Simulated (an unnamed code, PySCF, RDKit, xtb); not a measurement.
# Which structure has the formula CH3F2Ga?

Only the formula CH3F2Ga is given. Aim: find the structure of lowest free energy at 298.15 K, then its properties.

Plan: many cheap relaxations first (GFN2-xTB), then density-functional screening, relaxation at PBE0-D3(BJ)/pcseg-1, vibrations and a final energy. The numbers are computed, not measured.

8 further runs of the same task are left out: 8 set aside as unsound or not needed.

## Step 1: Candidates

A program enumerates the bonding patterns with one Lewis structure each (two rings at most, one unusual centre or charged pair), with their diastereomers. O–O, O–halogen and N–halogen bonds and N–N–N chains are not drawn. That gives 3 candidates.

```tsv
label	SMILES	spin
c810	F[CH2][GaH][F]	singlet
c894	F[CH](F)[GaH2]	singlet
c961	[CH3][Ga]([F])[F]	singlet
```

Candidates are built by distance geometry, with a force field where one applies, in up to four conformers (letters a to d). 16 starts with atoms placed at random are added, to find patterns that the rules miss.

## Step 2: Cheap relaxation of all starts

All 19 starts are relaxed the same way. One of them, c936 (atoms placed at random), in full:

start.xyz

```xyz
7
c936
C      0.434790    -0.899180    -0.364290
F      1.393950    -0.828700     1.180150
F     -0.138970    -0.102240    -1.606670
Ga    -1.054550    -0.416800     0.803580
H     -0.978450    -0.158000    -0.642340
H     -1.314980    -1.533860    -0.037960
H      0.327900    -0.729240    -1.765340
```

Launch:

```console
$ xtb start.xyz --gfn 2 --opt
```

Output, cut to the lines that bear on the results:

```text
* xtb version 6.7.1
[...]
          :  # basis functions                  25          :
[...]
          :  # electrons                        24          :
[...]
          :  Hamiltonian                  GFN2-xTB          :
[...]
          :  net charge                          0          :
          :  unpaired electrons                  0          :
[...]
   *** convergence criteria satisfied after 16 iterations ***
[...]
   *** GEOMETRY OPTIMIZATION CONVERGED AFTER 37 ITERATIONS ***
[...]
   *** convergence criteria satisfied after 3 iterations ***
[...]
         ::                     SUMMARY                     ::
         :::::::::::::::::::::::::::::::::::::::::::::::::::::
         :: total energy             -14.290614622146 Eh    ::
         :: gradient norm              0.000797951027 Eh/a0 ::
         :: HOMO-LUMO gap              3.029116855880 eV    ::
         ::.................................................::
         :: SCC energy               -14.330049102727 Eh    ::
         :: -> isotropic ES            0.063393674049 Eh    ::
         :: -> anisotropic ES          0.003016099444 Eh    ::
         :: -> anisotropic XC          0.000514101927 Eh    ::
         :: -> dispersion             -0.002773450696 Eh    ::
         :: repulsion energy           0.039434480581 Eh    ::
         :: add. restraining           0.000000000000 Eh    ::
         :: total charge              -0.000000000000 e     ::
         :::::::::::::::::::::::::::::::::::::::::::::::::::::
[...]
        12        2.0000           -0.3483536              -9.4792 (HOMO)
        13                         -0.2370356              -6.4501 (LUMO)
[...]
     #   Z          covCN         q      C6AA      α(0)
     1   6          3.068    -0.108    30.643     9.077
     2   9          1.369    -0.201    11.240     3.962
     3   9          0.720    -0.541    15.445     4.641
     4  31          0.849     0.442   315.224    45.413
     5   1          0.923     0.037     2.493     2.469
     6   1          0.923     0.037     2.492     2.469
     7   1          0.932     0.335     0.614     1.226
[...]
     #   Z sym  total        # sym  WBO       # sym  WBO       # sym  WBO
 ---------------------------------------------------------------------------
     1   6      3.227 --     6      0.921     5      0.919     2      0.718
                             4      0.306     7      0.280
     2   9      1.299 --     1      0.718     4      0.562
     3   9      0.709 --     7      0.599
     4  31      1.040 --     2      0.562     1      0.306
     5   1      0.999 --     1      0.919
     6   1      0.999 --     1      0.921
     7   1      0.888 --     3      0.599     1      0.280
 ---------------------------------------------------------------------------
[...]
molecular dipole:
                 x           y           z       tot (Debye)
 q only:       -1.404       0.017       3.354
   full:       -1.589       0.021       4.273      11.588
molecular quadrupole (traceless):
[...]
          | TOTAL ENERGY              -14.290614622146 Eh   |
          | GRADIENT NORM               0.000797951027 Eh/α |
          | HOMO-LUMO GAP               3.029116855880 eV   |
           -------------------------------------------------
[...]
```

## Step 3: Distinct minima at GFN2-xTB

17 of the 19 relaxations converged; 8 ended on a minimum already found. 9 distinct structures remain:

```tsv
label	start	SMILES after	spin	energy (kcal/mol)	note
c300	random and drawn	[CH3][F].[F][Ga] ‡	singlet	-0.8	fell apart
c958	random	[CH3][F].[F][Ga] ‡	singlet	-0.4	fell apart
c791	random	[CH3][Ga]([F])[F]	singlet	0.0	
c540	random	F[CH2][GaH][F]	singlet	47.5	
c150	random	[CH2][Ga][F].[FH] ‡	singlet	71.4	fell apart
c820	random	[FH].[F][CH2][Ga] ‡	singlet	75.8	fell apart
c751	random	[F][CH][Ga][F].[H][H] ‡	singlet	89.6	fell apart
c936	random	[CH2][F][Ga].[FH] ‡	singlet	100.1	loosely bound
c545	random	[FH].[F][CH][GaH] ‡	singlet	126.8	fell apart
```

‡ marks the bonded skeleton alone, with all bonds drawn single: no Lewis structure was assigned that passes a check against the bond lengths.

## Step 4: Second filter: single points

A choice of the minima (the low ones first, few conformers of a pattern, up to a cap) and the lowest that fell apart get a single point at r2SCAN-D4/def2-SVP on the tight-binding geometry, and one at HF/STO-3G for comparison. The lowest singlets are also tried as triplets at the same geometry (label ending in t). The first, c791:

input.yaml

```yaml
crystal:
  periodic: [false, false, false]
  atoms:
    - {symbol: C, position_ang: [0.386609, -0.723171, 0.964037]}
    - {symbol: F, position_ang: [-1.378362, 1.492494, -0.839523]}
    - {symbol: F, position_ang: [1.398692, 1.270483, -1.528152]}
    - {symbol: Ga, position_ang: [0.131122, 0.684051, -0.469278]}
    - {symbol: H, position_ang: [-0.282258, -1.555652, 0.757534]}
    - {symbol: H, position_ang: [0.139699, -0.287400, 1.929444]}
    - {symbol: H, position_ang: [1.425118, -1.043225, 0.937619]}
basis:
  gaussian:
    orbitals: def2-SVP
scf:
  lower_state_search: off
hamiltonian:
  xc: r2scan
  dispersion: d4
```

Launch:

```console
$ dft run input.yaml --threads 2 --pin off --max-ram 4350MiB --events-out events.jsonl --progress --plain --runs-dir runs
```

Output, cut to the lines that bear on the results:

```text
Warning: RAYON_NUM_THREADS=2 ignored (pool sized by the plan → 2); use --threads N
Functional definition: r2SCAN
  name "r2SCAN"
[...]
983 factors; their error is unknown
[...]
mean field -58885.20501780 eV, -2163.9913705786 hartree, gradient 1.9e-6 eV, S^2 0.000000; 0 other end points of the search recorded, 0 dependent functions left out
reference -58885.20502968 eV, -2163.9913710152 hartree; 29, 29 occupied and 60, 60 virtual orbitals, 983 factors
Total energy: -58885.22862936 eV, -2163.9922382875 hartree
Checks for a lower state left out: stability, starts, cluster_reference, orbital_swaps, neighbouring_geometries, increment
```

Wall time 1.5 s (2 threads of Arm Neoverse V1, shared host).

Relative energies in kcal/mol, each column from its lowest structure that stays in one piece:

```tsv
label	SMILES	spin	GFN2-xTB	HF/STO-3G	r2SCAN-D4/def2-SVP
c791	[CH3][Ga]([F])[F]	singlet	0.0	0.0	0.0
c300	[CH3][F].[F][Ga] ‡	singlet	-0.8	48.5	33.2
c540	F[CH2][GaH][F]	singlet	47.5	27.2	51.6
c936	[CH2][F][Ga].[FH] ‡	singlet	100.1	167.2	116.2
c791t	[CH3][Ga]([F])[F]	triplet	–	–	137.2
c540t	F[CH2][GaH][F]	triplet	–	–	160.4
c936t	[CH2][F][Ga].[FH] ‡	triplet	–	–	173.8
```

‡ marks the bonded skeleton alone, with all bonds drawn single: no Lewis structure was assigned that passes a check against the bond lengths.

## Step 5: Refinement at PBE0-D3(BJ)/pcseg-1

3 candidates are relaxed at PBE0-D3(BJ)/pcseg-1 (chosen among the lowest in one piece). The first, c791:

input.yaml, as its differences from that of step 4:

```diff
@@ -11,8 +11,5 @@
 basis:
-  gaussian:
-    orbitals: def2-SVP
-scf:
-  lower_state_search: off
-hamiltonian:
-  xc: r2scan
-  dispersion: d4
+  gaussian: {orbitals: pcseg-1.json}
+hamiltonian: {xc: pbe0, dispersion: d3bj}
+relax: {f_tol: 0.003}
+scf: {lower_state_search: off}
```

The basis set pcseg-1 is read from a file made from the Basis Set Exchange's data (not shown).

Launch:

```console
$ dft run input.yaml --threads 2 --pin off --max-ram 4350MiB --events-out events.jsonl --progress --plain --runs-dir runs
```

Output, cut to the lines that bear on the results:

```text
Warning: RAYON_NUM_THREADS=2 ignored (pool sized by the plan → 2); use --threads N
[...]
Functional definition: PBE0
  name "PBE0"
[...]
875 factors; integrals over basis functions are off by at most 2.6e-4 eV
[...]
mean field -58879.44729714 eV, -2163.7797782472 hartree, gradient 3.8e-6 eV, S^2 0.000000; 0 other end points of the search recorded, 0 dependent functions left out
[...]
reference -58879.44732612 eV, -2163.7797793122 hartree; 29, 29 occupied and 55, 55 virtual orbitals, 875 factors
relax step   1: F+E_penalty+E_count = -58879.52487148 eV  Δ(F+E_penalty+E_count) = +0.000e0 eV  max|allowed force component| = 1.151e0 eV/Å  Δτ_max = 0.0000 Å  (14 SCF iters, accepted)
[...]
relax step   5: F+E_penalty+E_count = -58879.58918281 eV  Δ(F+E_penalty+E_count) = -1.451e-4 eV  max|allowed force component| = 3.842e-3 eV/Å  Δτ_max = 0.0057 Å  (14 SCF iters, accepted)
[...]
relax step   6: F+E_penalty+E_count = -58879.58918323 eV  Δ(F+E_penalty+E_count) = -4.226e-7 eV  max|allowed force component| = 8.988e-4 eV/Å  Δτ_max = 0.0012 Å  (13 SCF iters, accepted)
Total energy: -58879.58921220 eV, -2163.7849935293 hartree
Atom 0 at     0.385103    -0.691545     0.929590 Å, force    -0.000116    -0.000271     0.000298 eV/Å
Atom 1 at    -1.395814     1.462608    -0.800649 Å, force     0.000295    -0.000590     0.000581 eV/Å
Atom 2 at     1.421809     1.251215    -1.513804 Å, force    -0.000115    -0.000190     0.000306 eV/Å
Atom 3 at     0.141136     0.656302    -0.443980 Å, force    -0.000056    -0.000152     0.000083 eV/Å
Atom 4 at    -0.287301    -1.534725     0.737915 Å, force    -0.000012     0.000867    -0.000335 eV/Å
Atom 5 at     0.134120    -0.265960     1.907277 Å, force    -0.000173     0.000345    -0.000899 eV/Å
Atom 6 at     1.421567    -1.040315     0.935332 Å, force     0.000177    -0.000008    -0.000033 eV/Å
Dipole moment:     0.094341    -0.546356     0.558522 e Å
Checks for a lower state left out: stability, starts, cluster_reference, orbital_swaps, neighbouring_geometries, increment
```

Wall time 9 s (2 threads of Arm Neoverse V1, shared host).

Energy change by step (eV): 0.0000, -0.0553, -0.0642, -0.0640, -0.0643, -0.0643.

After the run. Bond lengths: C1–Ga4 1.940 Å, F2–Ga4 1.772 Å, F3–Ga4 1.772 Å, C1–H5 1.095 Å, C1–H6 1.095 Å, C1–H7 1.094 Å. Angles: C1–Ga4–F2 124.6°, C1–Ga4–F3 124.8°, F2–Ga4–F3 110.7°, Ga4–C1–H5 109.5°, Ga4–C1–H6 109.5°, Ga4–C1–H7 110.2°, H5–C1–H6 108.3°, H5–C1–H7 109.7°, H6–C1–H7 109.7°.

## Step 6: After refinement

```tsv
label	spin	r2SCAN-D4/def2-SVP (kcal/mol)	PBE0-D3(BJ)/pcseg-1, relaxed (kcal/mol)	time	note
c791	singlet	0.0	0.0	9 s	
c540	singlet	51.6	47.7	23 s	
c936	singlet	116.2	106.6	26 s	fell apart ([CH2][F][Ga].[FH] ‡)
```

‡ marks the bonded skeleton alone, with all bonds drawn single: no Lewis structure was assigned that passes a check against the bond lengths.

c791: Bond lengths: C1–Ga4 1.940 Å, F2–Ga4 1.772 Å, F3–Ga4 1.772 Å, C1–H5 1.095 Å, C1–H6 1.095 Å, C1–H7 1.094 Å. Angles: C1–Ga4–F2 124.6°, C1–Ga4–F3 124.8°, F2–Ga4–F3 110.7°, Ga4–C1–H5 109.5°, Ga4–C1–H6 109.5°, Ga4–C1–H7 110.2°, H5–C1–H6 108.3°, H5–C1–H7 109.7°, H6–C1–H7 109.7°.

c540: Bond lengths: C1–F3 1.393 Å, C1–Ga4 1.980 Å, F2–Ga4 1.789 Å, C1–H5 1.099 Å, Ga4–H6 1.551 Å, C1–H7 1.099 Å. Angles: F3–C1–Ga4 109.8°, C1–Ga4–F2 111.8°, F3–C1–H5 108.5°, F3–C1–H7 108.5°, Ga4–C1–H5 111.3°, Ga4–C1–H7 111.3°, C1–Ga4–H6 133.3°, F2–Ga4–H6 114.9°, H5–C1–H7 107.5°.

c936: Bond lengths: C1–F2 1.475 Å, F2–Ga4 2.130 Å, C1–H5 1.098 Å, C1–H6 1.098 Å, F3–H7 0.973 Å. Angles: C1–F2–Ga4 81.7°, F2–C1–H5 108.1°, F2–C1–H6 108.1°, H5–C1–H6 120.0°.

## Step 7: Harmonic analysis of the finalists

The lowest few in one piece go on as finalists (c936 drops out). Harmonic vibrations at PBE0-D3(BJ)/pcseg-1 test each finalist and give the zero-point energy and the thermal terms. The first, c791:

input.yaml

```yaml
crystal:
  periodic: [false, false, false]
  atoms:
    - symbol: C
      position_ang: [0.385103, -0.691545, 0.929590]
    - symbol: F
      position_ang: [-1.395814, 1.462608, -0.800649]
    - symbol: F
      position_ang: [1.421809, 1.251215, -1.513804]
    - symbol: Ga
      position_ang: [0.141136, 0.656302, -0.443980]
    - symbol: H
      position_ang: [-0.287301, -1.534725, 0.737915]
    - symbol: H
      position_ang: [0.134120, -0.265960, 1.907277]
    - symbol: H
      position_ang: [1.421567, -1.040315, 0.935332]
basis:
  gaussian:
    orbitals: pcseg-1.json
hamiltonian:
  xc: pbe0
  dispersion: d3bj
scf:
  lower_state_search: off
phonons: {}
```

The basis set pcseg-1 is read from a file made from the Basis Set Exchange's data (not shown).

Launch:

```console
$ dft run input.yaml --threads 2 --pin off --max-ram 4350MiB --events-out events.jsonl --progress --plain --runs-dir runs
```

Output, cut to the lines that bear on the results:

```text
Warning: RAYON_NUM_THREADS=2 ignored (pool sized by the plan → 2); use --threads N
Functional definition: PBE0
  name "PBE0"
[...]
875 factors; integrals over basis functions are off by at most 2.9e-4 eV
[...]
mean field -58879.51100855 eV, -2163.7821195981 hartree, gradient 3.7e-6 eV, S^2 0.000000; 0 other end points of the search recorded, 0 dependent functions left out
[...]
reference -58879.51103751 eV, -2163.7821206623 hartree; 29, 29 occupied and 55, 55 virtual orbitals, 875 factors
[...]
875 factors; integrals over basis functions are off by at most 2.9e-4 eV
mean field -58879.51084387 eV, -2163.7821135465 hartree, gradient 1.3e-6 eV, S^2 0.000000; 0 other end points of the search recorded, 0 dependent functions left out
[...]
reference -58879.51087283 eV, -2163.7821146108 hartree; 29, 29 occupied and 55, 55 virtual orbitals, 875 factors
[...]
875 factors; integrals over basis functions are off by at most 2.9e-4 eV
[...]
WARN: phonons: modes at or below zero, which the zero-point energy, F, S and C_V leave out: 1, the lowest at -9.61 cm⁻¹. A minimum has none, and a first-order saddle one
[...]
Total energy: -58879.58921172 eV, -2163.7849935116 hartree
Atom 0 at     0.385103    -0.691545     0.929590 Å, force    -0.000133    -0.000291     0.000325 eV/Å
Atom 1 at    -1.395814     1.462608    -0.800649 Å, force     0.000340    -0.000626     0.000605 eV/Å
Atom 2 at     1.421809     1.251215    -1.513804 Å, force    -0.000084    -0.000160     0.000263 eV/Å
Atom 3 at     0.141136     0.656302    -0.443980 Å, force    -0.000100    -0.000146     0.000088 eV/Å
Atom 4 at    -0.287301    -1.534725     0.737915 Å, force    -0.000016     0.000875    -0.000336 eV/Å
Atom 5 at     0.134120    -0.265960     1.907277 Å, force    -0.000176     0.000344    -0.000905 eV/Å
Atom 6 at     1.421567    -1.040315     0.935332 Å, force     0.000169     0.000005    -0.000040 eV/Å
Dipole moment:     0.094341    -0.546356     0.558522 e Å
Vibrations: -9.61 139.62 172.84 198.50 574.39 688.22 691.50 760.20 790.66 1240.83 1444.26 1446.95 3085.19 3191.86 3210.08 cm⁻¹, zero-point energy 1.093237 eV
Checks for a lower state left out: stability, starts, cluster_reference, orbital_swaps, neighbouring_geometries, increment
```

Run time: 54 s. Hardware: 2 threads of Arm Neoverse V1, shared host.

## Step 8: Zero-point energy and free-energy terms

At 298.15 K and 1 atm, ideal gas, rigid rotor and harmonic oscillator:

```tsv
label	SMILES	spin	point group	lowest mode (cm⁻¹)	zero-point (kcal/mol)	G − E (kcal/mol)
c791	[CH3][Ga]([F])[F]	singlet	Cs	9i	25.2	6.7
c540	F[CH2][GaH][F]	singlet	Cs	51	23.8	4.7
```

c791 keeps an imaginary mode, a small one that points to a nearly free motion; the harmonic terms are rough for it.

## Step 9: The final energy

Single points at CCSD(T)/def2-TZVP on the refined geometries decide the order.

c791, CCSD(T)/def2-TZVP:

input.yaml

```yaml
crystal:
  periodic: [false, false, false]
  atoms:
    - {symbol: C, position_ang: [0.385103, -0.691545, 0.929590]}
    - {symbol: F, position_ang: [-1.395814, 1.462608, -0.800649]}
    - {symbol: F, position_ang: [1.421809, 1.251215, -1.513804]}
    - {symbol: Ga, position_ang: [0.141136, 0.656302, -0.443980]}
    - {symbol: H, position_ang: [-0.287301, -1.534725, 0.737915]}
    - {symbol: H, position_ang: [0.134120, -0.265960, 1.907277]}
    - {symbol: H, position_ang: [1.421567, -1.040315, 0.935332]}
basis:
  gaussian:
    orbitals: def2-TZVP
correlation:
  method: ccsd_t
  frozen_orbitals: {C: 1, F: 1, Ga: 9, H: 0}
```

Launch:

```console
$ dft run input.yaml --threads 2 --pin off --max-ram 4350MiB --events-out events.jsonl --progress --plain --runs-dir runs
```

Output, cut to the lines that bear on the results:

```text
Warning: RAYON_NUM_THREADS=2 ignored (pool sized by the plan → 2); use --threads N
Functional definition: HF
  name "HF"
[...]
1084 factors; integrals over basis functions are off by at most 1.2e-3 eV
[...]
mean field -58829.51388664 eV, -2161.9447592572 hartree, gradient 2.1e-6 eV, S^2 0.000000; 0 other end points of the search recorded, 0 dependent functions left out
12 core orbitals not correlated: weight in the atoms' cores, before any rotation towards them, 1.000 or more for the frozen orbitals, at most 0.000 for the correlated occupied ones
reference -58829.51388664 eV, -2161.9447592572 hartree; 17, 17 occupied and 130, 130 virtual orbitals, 1084 factors
second order -24.42314806 eV of doubles, -0.00000000 eV of singles
cycle   1  -23.85349130 eV  change    5.7e-1 eV  update   1.2e-1
[...]
cycle   9  -24.58785021 eV  change   -1.1e-5 eV  update   2.2e-5
perturbative correction -0.82537134 eV, -0.0303318372 hartree
Total energy: -58854.92710819 eV, -2162.8786779235 hartree
```

Run time: 51 s. Hardware: 2 threads of Arm Neoverse V1, shared host; peak memory 1.3 GiB.

## Step 10: c540 at CCSD(T)/def2-TZVP

input.yaml

```yaml
crystal:
  periodic: [false, false, false]
  atoms:
    - {symbol: C, position_ang: [1.131925, 0.153826, 0.051854]}
    - {symbol: F, position_ang: [-1.922616, -0.172767, 0.612836]}
    - {symbol: F, position_ang: [2.035399, 0.419459, -0.974359]}
    - {symbol: Ga, position_ang: [-0.714459, 0.160212, -0.663826]}
    - {symbol: H, position_ang: [1.258710, 0.915292, 0.833563]}
    - {symbol: H, position_ang: [-1.306072, 0.391561, -2.078827]}
    - {symbol: H, position_ang: [1.384160, -0.819325, 0.494960]}
basis:
  gaussian:
    orbitals: def2-TZVP
correlation:
  method: ccsd_t
  frozen_orbitals: {C: 1, F: 1, Ga: 9, H: 0}
```

Launch:

```console
$ dft run input.yaml --threads 2 --pin off --max-ram 4350MiB --events-out events.jsonl --progress --plain --runs-dir runs
```

Output, cut to the lines that bear on the results:

```text
Warning: RAYON_NUM_THREADS=2 ignored (pool sized by the plan → 2); use --threads N
Functional definition: HF
  name "HF"
[...]
1089 factors; integrals over basis functions are off by at most 1.0e-3 eV
[...]
mean field -58827.34236189 eV, -2161.8649571945 hartree, gradient 3.2e-6 eV, S^2 0.000000; 0 other end points of the search recorded, 0 dependent functions left out
12 core orbitals not correlated: weight in the atoms' cores, before any rotation towards them, 1.000 or more for the frozen orbitals, at most 0.000 for the correlated occupied ones
reference -58827.34236189 eV, -2161.8649571945 hartree; 17, 17 occupied and 130, 130 virtual orbitals, 1089 factors
second order -24.19709065 eV of doubles, -0.00000000 eV of singles
cycle   1  -23.74179542 eV  change    4.6e-1 eV  update   1.2e-1
[...]
cycle   9  -24.50462497 eV  change   -1.8e-5 eV  update   3.2e-5
perturbative correction -0.81540165 eV, -0.0299654581 hartree
Total energy: -58852.66238851 eV, -2162.7954510103 hartree
```

It took 51 s on 2 threads of Arm Neoverse V1, shared host; peak memory 1.3 GiB.

## Step 11: Free energies and the winner

Energies in kcal/mol from c791; G adds the thermal terms to the CCSD(T)/def2-TZVP energy. The columns left of the relaxed level are at the tight-binding geometries.

```tsv
label	SMILES	spin	GFN2-xTB	HF/STO-3G	r2SCAN-D4/def2-SVP	PBE0-D3(BJ)/pcseg-1	HF/def2-TZVP	MP2/def2-TZVP	CCSD(T)/def2-TZVP	G	share at equilibrium	T1
c791	[CH3][Ga]([F])[F]	singlet	0.0	0.0	0.0	0.0	0.0	0.0	0.0	0.0	100.0 %	0.014
c540	F[CH2][GaH][F]	singlet	47.5	27.2	51.6	47.7	50.1	55.3	52.2	50.2	< 0.1 %	0.014
```

Lowest found: c791, `[CH3][Ga]([F])[F]`, a singlet of point group Cs. Bond lengths: C1–Ga4 1.940 Å, F2–Ga4 1.772 Å, F3–Ga4 1.772 Å, C1–H5 1.095 Å, C1–H6 1.095 Å, C1–H7 1.094 Å. Angles: C1–Ga4–F2 124.6°, C1–Ga4–F3 124.8°, F2–Ga4–F3 110.7°, Ga4–C1–H5 109.5°, Ga4–C1–H6 109.5°, Ga4–C1–H7 110.2°, H5–C1–H6 108.3°, H5–C1–H7 109.7°, H6–C1–H7 109.7°.

```xyz
7

C     0.3851   -0.6915    0.9296
F    -1.3958    1.4626   -0.8006
F     1.4218    1.2512   -1.5138
Ga    0.1411    0.6563   -0.4440
H    -0.2873   -1.5347    0.7379
H     0.1341   -0.2660    1.9073
H     1.4216   -1.0403    0.9353
```

(Continued in part 2 of 2.)
